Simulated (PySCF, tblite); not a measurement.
# C₁₁H₁₄O₃S: electronic excitations, NMR shifts

What do calculations give for the electronic excitations, NMR shifts of C₁₁H₁₄O₃S (`CC(C)(C(=O)c1ccccc1)S(C)(=O)=O`)?

Computed with tblite 0.8.0 and PySCF 2.14.0 and routines of our own; the level stands in each step. Atoms count from 0.

## (1) The system as given

29 atoms, charge 0, multiplicity 1; geometry from: force field, distance geometry or constructed start.

## (2) Geometry optimisation with GFN2-xTB

Job settings and geometry (Å):

```
{"job": {"kind": "relax", "xc": "GFN2-xTB", "basis": "xTB"}, "charge": 0, "multiplicity": 1}
C     -1.823300     1.025800     1.577400
C     -1.091900    -0.017400     0.717600
C     -0.311700    -0.938400     1.688600
C     -0.218500     0.733100    -0.287100
O     -0.647100     1.686300    -0.922300
C      1.205800     0.381600    -0.472500
C      1.608400    -0.862400    -0.959900
C      2.970800    -1.133100    -1.123600
C      3.922900    -0.164300    -0.823000
C      3.516000     1.090000    -0.358400
C      2.160300     1.366600    -0.191300
S     -2.282100    -1.021100    -0.210100
C     -3.127300     0.067400    -1.337500
O     -1.536300    -1.978000    -1.014000
O     -3.280000    -1.498700     0.728600
H     -2.425900     1.716200     0.977300
H     -2.508700     0.558000     2.297100
H     -1.116800     1.635800     2.144300
H     -0.985200    -1.356700     2.450500
H      0.144700    -1.786500     1.178500
H      0.473900    -0.386300     2.212100
H      0.884200    -1.628100    -1.223200
H      3.286800    -2.101400    -1.495800
H      4.973300    -0.381400    -0.962100
H      4.262800     1.856000    -0.140200
H      1.846600     2.351200     0.157700
H     -3.921100    -0.508600    -1.817200
H     -3.562200     0.902400    -0.795200
H     -2.430100     0.408600    -2.113000
```

Run with:

```bash
> OMP_NUM_THREADS=1 python large_run.py task.json out
```

The driver reads the jobs from task.json and runs them one after another.

Standard output:

```text
step      E/eV     max force
  0   -1254.39158    1.760
  1   -1254.48066    0.935
  2   -1254.52040    0.688
  3   -1254.54467    0.263
  4   -1254.55790    0.215
  5   -1254.56966    0.167
  6   -1254.57527    0.190
  7   -1254.58253    0.203
  8   -1254.58746    0.177
  9   -1254.59140    0.156
 10   -1254.59480    0.136
 11   -1254.59893    0.145
 12   -1254.60343    0.165
 13   -1254.60761    0.154
 14   -1254.61081    0.159
 15   -1254.61303    0.111
 16   -1254.61459    0.081
 17   -1254.61594    0.075
 18   -1254.61732    0.089
 19   -1254.61865    0.076
 20   -1254.61988    0.070
 21   -1254.62104    0.085
 22   -1254.62227    0.084
 23   -1254.62362    0.082
 24   -1254.62514    0.079
 25   -1254.62684    0.075
 26   -1254.62877    0.101
 27   -1254.63084    0.107
 28   -1254.63279    0.107
 29   -1254.63460    0.093
 30   -1254.63638    0.090
 31   -1254.63816    0.077
 32   -1254.63992    0.079
 33   -1254.64152    0.079
 34   -1254.64287    0.075
 35   -1254.64399    0.077
 36   -1254.64487    0.061
 37   -1254.64544    0.096
 38   -1254.64608    0.052
 39   -1254.64661    0.051
 40   -1254.64710    0.042
 41   -1254.64743    0.049
 42   -1254.64794    0.045
 43   -1254.64836    0.050
 44   -1254.64873    0.038
 45   -1254.64902    0.040
 46   -1254.64932    0.047
 47   -1254.64966    0.048
 48   -1254.65008    0.045
 49   -1254.65057    0.055
 50   -1254.65113    0.059
 51   -1254.65171    0.054
 52   -1254.65220    0.055
 53   -1254.65261    0.048
 54   -1254.65302    0.040
 55   -1254.65347    0.054
 56   -1254.65394    0.069
 57   -1254.65435    0.052
 58   -1254.65469    0.039
 59   -1254.65500    0.033
 60   -1254.65534    0.052
 61   -1254.65570    0.053
 62   -1254.65603    0.034
 63   -1254.65631    0.027
 64   -1254.65657    0.037
 65   -1254.65683    0.045
 66   -1254.65713    0.040
 67   -1254.65750    0.043
 68   -1254.65792    0.040
 69   -1254.65829    0.043
 70   -1254.65865    0.033
 71   -1254.65901    0.036
 72   -1254.65941    0.048
 73   -1254.65985    0.058
 74   -1254.66031    0.056
 75   -1254.66088    0.050
 76   -1254.66147    0.053
 77   -1254.66214    0.060
 78   -1254.66282    0.054
 79   -1254.66346    0.050
 80   -1254.66394    0.045
 81   -1254.66421    0.072
 82   -1254.66474    0.061
 83   -1254.66511    0.035
 84   -1254.66540    0.032
 85   -1254.66561    0.029
 86   -1254.66585    0.031
 87   -1254.66606    0.030
 88   -1254.66626    0.029
 89   -1254.66647    0.032
 90   -1254.66670    0.030
 91   -1254.66688    0.023
 92   -1254.66703    0.021
 93   -1254.66716    0.019
```

Step by step:

```
step  energy from step 0 (eV)  largest force (eV/Å)
   0                   0.0000                1.7598
   1                  -0.0891                0.9352
   2                  -0.1288                0.6877
   3                  -0.1531                0.2633
   4                  -0.1663                0.2152
   5                  -0.1781                0.1667
   6                  -0.1837                0.1897
   7                  -0.1909                0.2036
   8                  -0.1959                0.1773
  15                  -0.2215                0.1111
  22                  -0.2307                0.0840
  30                  -0.2448                0.0896
  37                  -0.2539                0.0960
  44                  -0.2571                0.0382
  52                  -0.2606                0.0557
  59                  -0.2634                0.0329
  66                  -0.2656                0.0398
  74                  -0.2687                0.0567
  81                  -0.2726                0.0717
  89                  -0.2749                0.0318
  90                  -0.2751                0.0302
  91                  -0.2753                0.0233
  92                  -0.2755                0.0203
  93                  -0.2756                0.0189
```

Close pairs (by a distance rule), those that changed most:

```
   bond  before (Å)  after (Å)  change (Å)
 C1–S11       1.812      1.866      +0.054
S11–C12       1.781      1.816      +0.035
  C1–C2       1.549      1.516      -0.033
  C1–C3       1.528      1.509      -0.019
S11–O13       1.455      1.438      -0.017
  C0–C1       1.537      1.520      -0.017
  C6–C7       1.399      1.384      -0.015
C12–H28       1.097      1.082      -0.015
```

The next job starts from the end point, and lists it.

## (3) Electronic excitations: TDA PBE0/6-31G*

Job settings and geometry (Å):

```
{"job": {"kind": "uv", "basis": "6-31G*", "grid": 1, "kgrid": 0, "vcut": 1.5, "nstates": 6, "ntriplets": 2, "tda": true, "delta": ["ip_vertical"], "pop": true, "xc": "PBE0"}, "charge": 0, "multiplicity": 1}
C     -1.930320     1.052593     1.497644
C     -1.009621     0.097730     0.755541
C     -0.260536    -0.829371     1.692760
C     -0.177634     0.811191    -0.282246
O     -0.665531     1.703504    -0.944949
C      1.241838     0.405399    -0.450402
C      1.585664    -0.861355    -0.913001
C      2.916927    -1.182080    -1.110765
C      3.910492    -0.255731    -0.839364
C      3.569571     1.005702    -0.380927
C      2.239845     1.342895    -0.201582
S     -2.148359    -1.007522    -0.226801
C     -3.221060     0.056703    -1.233517
O     -1.355761    -1.817737    -1.111945
O     -2.973854    -1.701908     0.723845
H     -2.298157     1.828490     0.829552
H     -2.769756     0.494196     1.907247
H     -1.395185     1.529860     2.317173
H     -0.963522    -1.252211     2.407022
H      0.195617    -1.648213     1.143613
H      0.516642    -0.291660     2.234046
H      0.807866    -1.571120    -1.149451
H      3.178480    -2.160309    -1.484954
H      4.948230    -0.512954    -0.993374
H      4.340003     1.733478    -0.174129
H      1.965707     2.329330     0.142144
H     -3.659862    -0.582685    -1.989166
H     -3.983444     0.472094    -0.589573
H     -2.616226     0.828460    -1.691543
```

With the program's defaults for keys left out, this is: TDA PBE0/6-31G*, vertical, gas phase, core orbitals frozen in the response, virtual orbitals cut by energy.

Standard output:

```text
start: PBE on a coarse grid of 24143 points
cycle   1  E = -1050.0943879971  dE =  2.789e+00  |g| = 1.552e+00  |ddm| = 5.666e+00
cycle   2  E = -1047.4646735481  dE =  2.630e+00  |g| = 3.915e+00  |ddm| = 5.857e+00
cycle   3  E = -1050.4829261433  dE = -3.018e+00  |g| = 6.355e-01  |ddm| = 4.949e+00
cycle   4  E = -1050.5739071863  dE = -9.098e-02  |g| = 2.633e-01  |ddm| = 9.928e-01
cycle   5  E = -1050.5830132496  dE = -9.106e-03  |g| = 1.796e-01  |ddm| = 3.878e-01
cycle   6  E = -1050.5900770841  dE = -7.064e-03  |g| = 3.370e-02  |ddm| = 1.912e-01
cycle   7  E = -1050.5903075513  dE = -2.305e-04  |g| = 1.117e-02  |ddm| = 4.226e-02
cycle   8  E = -1050.5903346972  dE = -2.715e-05  |g| = 4.688e-03  |ddm| = 1.648e-02
final grid: 103713 points
cycle   9  E = -1050.4893652250  dE = -6.946e-03  |g| = 9.273e-02  |ddm| = 5.879e-01
cycle  10  E = -1050.4848647580  dE =  4.500e-03  |g| = 1.773e-01  |ddm| = 2.542e-01
cycle  11  E = -1050.4911830585  dE = -6.318e-03  |g| = 1.718e-02  |ddm| = 1.686e-01
cycle  12  E = -1050.4912406319  dE = -5.757e-05  |g| = 5.866e-03  |ddm| = 1.901e-02
cycle  13  E = -1050.4912485343  dE = -7.902e-06  |g| = 1.875e-03  |ddm| = 7.106e-03
cycle  14  E = -1050.4912508059  dE = -2.272e-06  |g| = 4.009e-04  |ddm| = 2.355e-03
cycle  15  E = -1050.4912487361  dE =  2.070e-06  |g| = 1.473e-04  |ddm| = 5.825e-04
cycle  16  E = -1050.4912484273  dE =  3.089e-07  |g| = 4.546e-05  |ddm| = 2.069e-04
converged SCF energy = -1050.4912484273
Vertical ionisation energy (delta-SCF) = 8.9680 eV   <S^2> = 0.766

Static polarisability (au): isotropic 129.859, principal 91.578 126.989 171.011

Singlet excitations
state   eV       nm        f      main configurations
  1   4.0282    307.8   0.00270   H-2->L 0.48, H->L 0.37
  2   4.9155    252.2   0.05110   H-1->L 0.63, H->L 0.25
  3   4.9562    250.2   0.08054   H-2->L 0.38, H->L 0.28, H-1->L 0.27
  4   5.6324    220.1   0.01995   H-3->L 0.90
  5   5.8943    210.3   0.00600   H-1->L+2 0.42, H->L+1 0.39
  6   6.0756    204.1   0.02996   H-4->L 0.90

Triplet excitations (Tamm-Dancoff, eV): 3.4035 3.9967
```

Wall time 71 s (1 thread of Intel Xeon Platinum 8488C, shared host); peak memory 0.56 GiB.

The orbitals next to the gap, with their largest atomic shares:

```
orbital     eV                        atoms
 HOMO−4  -8.55  O14 41 %, O13 38 %, S11 6 %
 HOMO−3  -8.17  O13 25 %, O14 20 %, C1 13 %
 HOMO−2  -7.59    O4 31 %, C1 12 %, C5 11 %
 HOMO−1  -7.38    C6 27 %, C9 26 %, C7 20 %
   HOMO  -7.30    C5 25 %, C8 24 %, O4 20 %
   LUMO  -1.44     C3 36 %, O4 25 %, C8 6 %
 LUMO+1  -0.10   C7 29 %, C10 29 %, C9 17 %
 LUMO+2   0.07    C8 23 %, C5 23 %, C9 14 %
 LUMO+3   1.59  S11 32 %, C1 18 %, C12 17 %
```

With each of the 6 states as a Gaussian band of 0.4 eV half-width at 1/e, the curve within the window shown has maxima at 250 nm (ε 5,400), 209 nm (ε 1,800) L/(mol cm). Beyond the last state computed it falls off for lack of states. The curve at chosen wavelengths:

nm, ε (L/mol/cm) and a bar:
```
      194        774 ####
      201       1475 ########
      207       1766 ##########
      214       1699 ##########
      221       1595 #########
      227       1887 ###########
      234       2943 #################
      241       4388 #########################
      247       5234 ##############################
      254       5189 ##############################
      261       4171 ########################
      267       2995 #################
      274       1771 ##########
      281        939 #####
      288        478 ###
      294        282 ##
      301        180 #
      308        136 #
      314        115 #
      321         95 
      328         74 
      334         58 
      341         41 
      348         27 
      354         19 
      361         12
```

Ground-state properties from the same run:

```
           property  computed
  dipole moment (D)      2.96
polarisability (Å³)     19.24
 HOMO–LUMO gap (eV)      5.86
      −ε(HOMO) (eV)      7.30
```

## (4) NMR shifts: GIAO KT3/pcSseg-1

Settings changed since step 3:

```diff
@@ -1,2 +1,2 @@
-{"job": {"kind": "uv", "basis": "6-31G*", "grid": 1, "kgrid": 0, "vcut": 1.5, "nstates": 6, "ntriplets": 2, "tda": true, "delta": ["ip_vertical"], "pop": true, "xc": "PBE0"}, "charge": 0, "multiplicity": 1}
+{"job": {"kind": "nmr", "xc": "KT3", "basis": "pcSseg-1", "pop": false}, "charge": 0, "multiplicity": 1}
 C     -1.930320     1.052593     1.497644
```

Method: GIAO KT3/pcSseg-1 NMR shielding, non-relativistic, gas phase.

Standard output:

```text
start: PBE on a coarse grid of 24143 points
cycle   1  E = -1049.7047438102  dE =  2.776e+00  |g| = 1.598e+00  |ddm| = 5.462e+00
cycle   2  E = -1047.0046282790  dE =  2.700e+00  |g| = 4.028e+00  |ddm| = 6.376e+00
cycle   3  E = -1050.0826977297  dE = -3.078e+00  |g| = 6.588e-01  |ddm| = 5.603e+00
cycle   4  E = -1050.1773946377  dE = -9.470e-02  |g| = 2.770e-01  |ddm| = 1.033e+00
cycle   5  E = -1050.1877314716  dE = -1.034e-02  |g| = 1.849e-01  |ddm| = 4.198e-01
cycle   6  E = -1050.1949428978  dE = -7.211e-03  |g| = 3.650e-02  |ddm| = 1.941e-01
cycle   7  E = -1050.1951858440  dE = -2.429e-04  |g| = 1.365e-02  |ddm| = 4.456e-02
cycle   8  E = -1050.1952230510  dE = -3.721e-05  |g| = 5.225e-03  |ddm| = 1.886e-02
final grid: 218669 points
cycle   9  E = -1064.1182720078  dE = -3.306e-02  |g| = 2.403e-01  |ddm| = 8.109e-01
cycle  10  E = -1064.0718293082  dE =  4.644e-02  |g| = 5.324e-01  |ddm| = 7.605e-01
cycle  11  E = -1064.1247803884  dE = -5.295e-02  |g| = 1.057e-01  |ddm| = 6.353e-01
cycle  12  E = -1064.1265967796  dE = -1.816e-03  |g| = 4.564e-02  |ddm| = 1.480e-01
cycle  13  E = -1064.1270483783  dE = -4.516e-04  |g| = 1.115e-02  |ddm| = 5.593e-02
cycle  14  E = -1064.1270801025  dE = -3.172e-05  |g| = 1.843e-03  |ddm| = 1.400e-02
cycle  15  E = -1064.1270785130  dE =  1.589e-06  |g| = 9.704e-04  |ddm| = 3.066e-03
cycle  16  E = -1064.1270788413  dE = -3.283e-07  |g| = 4.367e-04  |ddm| = 1.330e-03
cycle  17  E = -1064.1270778693  dE =  9.720e-07  |g| = 1.118e-04  |ddm| = 5.309e-04
cycle  18  E = -1064.1270794770  dE = -1.608e-06  |g| = 3.905e-05  |ddm| = 1.471e-04
converged SCF energy = -1064.1270794770

GIAO shielding tensors (ppm)
atom      isotropic    diamagn.    paramagn.     s11        s22        s33       span
  0 C      160.148     248.918     -88.770    145.772    149.560    185.111     39.339
  1 C      108.445     264.594    -156.149     86.753     97.895    140.686     53.932
  2 C      164.538     250.409     -85.871    153.230    163.559    176.823     23.593
  3 C      -15.220     252.510    -267.730    -87.894    -49.802     92.036    179.929
  4 O     -285.500     404.445    -689.945   -835.748   -358.267    337.517   1173.265
  5 C       49.846     265.903    -216.057    -31.942     29.777    151.703    183.644
  6 C       63.521     252.496    -188.975    -26.687     34.572    182.680    209.367
  7 C       63.524     252.069    -188.546    -36.259     51.286    175.545    211.804
  8 C       61.202     251.945    -190.743    -39.552     48.923    174.235    213.787
  9 C       62.995     252.419    -189.424    -37.213     52.048    174.150    211.363
 10 C       65.215     246.962    -181.746    -31.359     54.973    172.032    203.391
 11 S      212.776    1056.913    -844.137     77.411    223.156    337.761    260.350
 12 C      145.791     255.944    -110.153    116.684    133.158    187.531     70.846
 13 O      117.425     407.528    -290.103     64.082    111.869    176.325    112.243
 14 O      120.925     399.697    -278.772     61.617    111.594    189.565    127.948
 15 H       29.328      34.392      -5.064     25.781     28.118     34.086      8.305
 16 H       29.943      32.602      -2.659     26.124     29.574     34.131      8.007
 17 H       30.563      32.032      -1.468     26.223     28.648     36.819     10.596
 18 H       30.158      32.777      -2.619     25.829     28.929     35.716      9.887
 19 H       29.774      34.491      -4.717     25.845     28.594     34.882      9.037
 20 H       30.836      33.495      -2.659     26.631     30.713     35.165      8.534
 21 H       23.111      36.217     -13.107     17.411     22.285     29.636     12.225
 22 H       24.353      31.156      -6.803     20.777     24.734     27.547      6.770
 23 H       24.353      28.466      -4.113     21.181     25.308     26.569      5.388
 24 H       24.374      29.289      -4.915     21.045     25.058     27.017      5.972
 25 H       24.688      34.385      -9.697     21.247     23.560     29.256      8.008
 26 H       29.239      27.087       2.152     26.185     27.428     34.104      7.919
 27 H       29.208      29.690      -0.483     25.363     28.027     34.233      8.870
 28 H       27.701      34.587      -6.886     22.446     29.090     31.568      9.122
```

Wall time 27 s (1 thread of Intel Xeon Platinum 8488C, shared host); peak memory 0.61 GiB.

Shifts follow as δ = σ(reference) − σ, with reference shieldings (ppm) from runs at the same level and on the same kind of geometry: 1H TMS 31.76, 13C TMS 184.7, 17O H2O 330.8. The references are single molecules in the gas phase, so shifts against H2O, NH3 or PH3 are not on the usual liquid scales. Atoms listed in one row are averaged.

```
                       atoms                                                environment  σ (ppm)  δ (ppm)
                          C3                                     ketone carbonyl carbon    -15.2    199.9
                          C5                                substituted aromatic carbon     49.8    134.9
                          C8                                                aromatic CH     61.2    123.5
                      C7, C9                                                aromatic CH     63.3    121.5
                     C6, C10                                                aromatic CH     64.4    120.4
                          C1  fully substituted sp3 carbon bonded to S, α to a carbonyl    108.4     76.3
                         C12                                  methyl carbon bonded to S    145.8     38.9
                      C0, C2                                              methyl carbon    162.3     22.4
                    H21, H25                                 hydrogen on an aromatic CH    23.90     7.86
                         H23                                 hydrogen on an aromatic CH    24.35     7.41
                    H22, H24                                 hydrogen on an aromatic CH    24.36     7.40
               H26, H27, H28                    hydrogen on a methyl carbon bonded to S    28.72     3.04
H15, H16, H17, H18, H19, H20                                hydrogen on a methyl carbon    30.10     1.66
                          O4                                              ketone oxygen   -285.5    616.3
                    O13, O14                                                 S=O oxygen    119.2    211.6
                         S11                                             sulfone sulfur      213        –
```

Ring of atoms C5, C6, C7, C8, C9, C10: NICS(0) -8.8, NICS(1) -10.8, NICS(1)zz -27.4 ppm.

## (5) Outcome

```
                                                              quantity                                                    value
                                          lowest singlet (PBE0/6-31G*)                              4.03 eV (308 nm), f = 0.003
                              brightest single state of those computed                              state 3, 4.96 eV, f = 0.081
                                                        lowest triplet                                                  3.40 eV
13C shifts against TMS (KT3/pcSseg-1, means over atoms taken as alike)  199.9, 134.9, 123.5, 121.5, 120.4, 76.3, 38.9, 22.4 ppm
 1H shifts against TMS (KT3/pcSseg-1, means over atoms taken as alike)                         7.86, 7.41, 7.40, 3.04, 1.66 ppm
17O shifts against H2O (KT3/pcSseg-1, means over atoms taken as alike)                                         616.3, 211.6 ppm
                                        shieldings of S (KT3/pcSseg-1)                                            S11 212.8 ppm
```

The lowest singlet, at 4.03 eV, is HOMO−2→LUMO 0.48, HOMO→LUMO 0.37 and is weak; of the 6 states computed, the strongest absorption comes from state 3 at 4.96 eV (the last state computed is bright too, and its partners may lie past the list). The lowest triplet lies 0.62 eV below the lowest singlet. The most deshielded carbon is C3 (ketone carbonyl carbon), at 199.9 ppm: low-lying n→π* states of the double bond to the heteroatom give a large paramagnetic term (-268 ppm). At KT3/pcSseg-1: The widest tensor belongs to O4: span 1173 ppm, with a paramagnetic part of -690 ppm. NICS(1)zz of -27 ppm above the planar ring from C5 marks a diatropic (aromatic) ring current.
